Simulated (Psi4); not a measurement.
# TPSSh/def2-SVP run of Si2H4ClF (SMILES F[SiH]([SiH3])Cl)

What is the vertical singlet–triplet gap of Si2H4ClF at TPSSh/def2-SVP? 

The results are computed with Psi4 1.11.

1 further run of the same task is left out (set aside as unsound or not needed). Runs told in other sessions of the task aren't counted.

**1. Starting point**

The species is Si2H4ClF (8 atoms), meant as a singlet with charge 0. As SMILES, `F[SiH]([SiH3])Cl`. Geometry: relaxed at PBE0-D4/def2-TZVP.

Bond lengths: F1–Si2 1.597 Å, Si2–Si3 2.339 Å, Si2–Cl4 2.049 Å, Si2–H5 1.481 Å, Si3–H6 1.487 Å, Si3–H7 1.486 Å, Si3–H8 1.485 Å. Some angles: F1–Si2–Si3 109.8°, F1–Si2–Cl4 107.9°, Si3–Si2–Cl4 109.0°, F1–Si2–H5 107.2°, Si3–Si2–H5 115.4°, Cl4–Si2–H5 107.3°, Si2–Si3–H6 110.0°, Si2–Si3–H7 108.3°, Si2–Si3–H8 109.2°, H6–Si3–H7 109.5°.

**2. Energy and forces at TPSSh/def2-SVP**

File clfh4si2.xyz:

```xyz
8
ClFH4Si2
F     -1.329000     1.796800     0.161200
Si    -0.382900     0.812800    -0.667700
Si     0.539000    -0.793000     0.761300
Cl    -1.534100    -0.130100    -2.075900
H      0.596600     1.655400    -1.392300
H      1.355700    -0.131100     1.812300
H      1.403500    -1.693800    -0.044400
H     -0.556600    -1.574100     1.389600
```

File calc.py:

```python
import psi4

psi4.set_memory(2200000000)
psi4.set_num_threads(1)
psi4.set_output_file('run.log', False)

with open('clfh4si2.xyz') as f:
    atoms = ''.join(f.readlines()[2:])
geom = psi4.geometry('0 1\n' + atoms + 'symmetry c1\nno_reorient\nno_com')

psi4.set_options({
    'reference': 'rks',
    'puream': True,
    'e_convergence': 1e-09,
    'd_convergence': 1e-08,
    'scf_type': 'pk',
    'dft_radial_points': 99,
    'dft_spherical_points': 590,
})

energy_value, wavefunction = psi4.gradient('tpssh/def2-SVP', molecule=geom, return_wfn=True)
psi4.oeprop(wavefunction, 'MULLIKEN_CHARGES', 'WIBERG_LOWDIN_INDICES', 'MAYER_INDICES')
print('gradient / Eh bohr^-1')
print(energy_value.np.round(6))
print(f'energy = {wavefunction.energy():.10f} Eh')
```

The run is started by

```
python calc.py
```

run.log:

```text
[...]
  Running in c1 symmetry.
[...]
  Nuclear repulsion =  276.204993495700592
[...]
  Multiplicity = 1
[...]
  Nalpha       = 29
  Nbeta        = 29
[...]
    Number of basis functions: 88
[...]
   @RKS iter   1: -1141.11046907696891   -3.13463e-01   4.49118e-03 DIIS/ADIIS
[...]
   @RKS iter  11: -1141.17630139331072   -1.81899e-12   3.17837e-09 DIIS
[...]
    Orbital Energies [Eh]
    ---------------------
    Doubly Occupied:
       1A   -101.355833     2A    -66.052176     3A    -65.985201
       4A    -24.608719     5A     -9.384043     6A     -7.136776
       7A     -7.130716     8A     -7.130214     9A     -5.288963
      10A     -5.231759    11A     -3.642867    12A     -3.640549
      13A     -3.637281    14A     -3.582719    15A     -3.582312
      16A     -3.582238    17A     -1.151254    18A     -0.813776
      19A     -0.563754    20A     -0.515483    21A     -0.444372
      22A     -0.436258    23A     -0.424844    24A     -0.369265
      25A     -0.358364    26A     -0.353245    27A     -0.338512
      28A     -0.323561    29A     -0.285639
[...]
  @RKS Final Energy: -1141.17630139331072
   => Energetics <=
    Nuclear Repulsion Energy =            276.2049934957005917
    One-Electron Energy =               -2129.5232004203135148
    Two-Electron Energy =                 786.3340348638312207
    DFT Exchange-Correlation Energy =     -74.1921293325291202
    Empirical Dispersion Energy =           0.0000000000000000
    VV10 Nonlocal Energy =                  0.0000000000000000
    Total Energy =                      -1141.1763013933107231
[...]
 Multipole Moments:
 ------------------------------------------------------------------------------------
     Multipole            Electronic (a.u.)      Nuclear  (a.u.)        Total (a.u.)
 ------------------------------------------------------------------------------------
 L = 1.  Multiply by 2.5417464519 to convert [e a0] to [Debye]
 Dipole X            :         63.0159633          -62.4669758            0.5489875
 Dipole Y            :        -23.7719445           23.6085375           -0.1634071
 Dipole Z            :         58.3113414          -58.1353456            0.1759959
 Magnitude           :                                                    0.5992193
[...]
  -Total Gradient:
     Atom            X                  Y                   Z
    ------   -----------------  -----------------  -----------------
       1        0.013561165589    -0.013922473629    -0.012508679033
       2       -0.017050483266     0.008099145775     0.007350256124
       3        0.000020670068    -0.000324936977     0.000304624817
       4        0.005225419663     0.004807030157     0.006147344740
       5       -0.001008845176    -0.000115784768    -0.000087140059
       6       -0.000567931282    -0.000043439459    -0.000861267596
       7       -0.000671911870     0.000891357256     0.000167893168
       8        0.000489327598     0.000591668448    -0.000507317167
[...]
  Mulliken Charges: (a.u.)
   Center  Symbol    Alpha    Beta     Spin     Total
       1     F     4.65581  4.65581  0.00000 -0.31161
       2    SI     6.66828  6.66828  0.00000  0.66344
       3    SI     6.92718  6.92718  0.00000  0.14564
       4    CL     8.63034  8.63034  0.00000 -0.26069
       5     H     0.54256  0.54256  0.00000 -0.08512
       6     H     0.52695  0.52695  0.00000 -0.05391
       7     H     0.52691  0.52691  0.00000 -0.05382
       8     H     0.52197  0.52197  0.00000 -0.04393
   Total alpha = 29.00000, Total beta = 29.00000, Total charge =  0.00000
[...]
```

On the terminal:

```text
gradient / Eh bohr^-1
[[ 1.3561e-02 -1.3922e-02 -1.2509e-02]
 [-1.7050e-02  8.0990e-03  7.3500e-03]
 [ 2.1000e-05 -3.2500e-04  3.0500e-04]
 [ 5.2250e-03  4.8070e-03  6.1470e-03]
 [-1.0090e-03 -1.1600e-04 -8.7000e-05]
 [-5.6800e-04 -4.3000e-05 -8.6100e-04]
 [-6.7200e-04  8.9100e-04  1.6800e-04]
 [ 4.8900e-04  5.9200e-04 -5.0700e-04]]
energy = -1141.1763013933 Eh
```

Run time: 23 s. Hardware: 1 thread of AMD EPYC 9R45 (Zen 5), shared host; peak memory 1.3 GiB.

**3. The triplet**

File input.inp:

```
memory 2200 MB

molecule geom {
  0 3
  F
  Si 1 1.597009
  Si 2 2.338917 1 109.84143
  Cl 2 2.048743 1 107.90538 3 118.69745
  H 2 1.481364 1 107.16542 4 115.25127
  H 3 1.48651 2 110.04862 5 60.51712
  H 3 1.485918 6 109.49091 2 118.94799
  H 3 1.484997 7 109.86345 6 -120.78484
  units angstrom
  symmetry c1
  no_reorient
  no_com
}

set {
  basis def2-SVP
  reference uks
  puream true
  e_convergence 1e-09
  d_convergence 1e-08
  scf_type pk
  dft_radial_points 99
  dft_spherical_points 590
  maxiter 100
}

e_tot, wfn = gradient('tpssh', return_wfn=True)
oeprop(wfn, 'LOWDIN_CHARGES', 'MAYER_INDICES', 'QUADRUPOLE')
```

The run is started by

```
psi4 -n 1 input.inp input.out
```

input.out, shortened:

```text
[...]
  Running in c1 symmetry.
[...]
  Nuclear repulsion =  276.205007975805472
[...]
  Multiplicity = 3
[...]
  Nalpha       = 30
  Nbeta        = 28
[...]
    Number of basis functions: 88
[...]
   @UKS iter   1: -1140.81425090052221   -1.72450e-02   5.26014e-03 DIIS/ADIIS
[...]
   @UKS iter  18: -1140.96010960862895   -4.32010e-12   5.85525e-09 DIIS
[...]
   @S^2 Observed:                2.003773953E+00
[...]
  @UKS Final Energy: -1140.96010960862895
   => Energetics <=
    Nuclear Repulsion Energy =            276.2050079758054721
    One-Electron Energy =               -2128.4915469968427715
    Two-Electron Energy =                 785.4613930277793088
    DFT Exchange-Correlation Energy =     -74.1349636153708360
    Empirical Dispersion Energy =           0.0000000000000000
    VV10 Nonlocal Energy =                  0.0000000000000000
    Total Energy =                      -1140.9601096086289544
  UHF NO Occupations:
  HONO-2 :   28  A 1.9991617
  HONO-1 :   29  A 1.0000000
[...]
  -Total Gradient:
     Atom            X                  Y                   Z
    ------   -----------------  -----------------  -----------------
       1       -0.004606414669    -0.006451707994     0.031479279515
       2        0.009580585529    -0.003090497948    -0.032477452513
       3        0.001138959010     0.006187189252     0.008756711223
       4       -0.015794723332    -0.002589634563     0.003776946398
       5        0.010351882313     0.003099064687     0.004767698444
       6        0.006729253184    -0.001542592810    -0.002394223163
       7       -0.000888045589     0.005609024467    -0.011668270911
       8       -0.006502149878    -0.001230261496    -0.002234919351
[...]
 Multipole Moments:
 ------------------------------------------------------------------------------------
     Multipole            Electronic (a.u.)      Nuclear  (a.u.)        Total (a.u.)
[...]
```

Run time: 56 s. Hardware: 1 thread of AMD EPYC 9R45 (Zen 5), shared host; peak memory 1.3 GiB.

**4. Results**

Level: TPSSh/def2-SVP.

| quantity | value |
| --- | --- |
| singlet: total energy | -1141.17630 Eh |
| singlet: dipole moment | 1.52 D |
| singlet: HOMO energy | -7.77 eV |
| singlet: LUMO energy | -0.65 eV |
| singlet: HOMO–LUMO gap | 7.12 eV |
| singlet: largest force on an atom | 1.189 eV/Å |
| triplet: total energy | -1140.96011 Eh |
| triplet: dipole moment | 1.28 D |
| triplet: HOMO energy (highest over α and β) | -2.18 eV |
| triplet: ⟨S²⟩ | 2.004 |
| triplet: largest force on an atom | 1.748 eV/Å |
| vertical energy of the triplet above the singlet | 5.883 eV |

What this shows: At this shape the triplet lies 5.88 eV (568 kJ/mol) above the singlet. The largest force (singlet) is 1.19 eV/Å: the shape isn't a stationary point for this species at this level. Mulliken charges (singlet) run from -0.31 on F1 to +0.66 on Si2; they depend strongly on the basis.
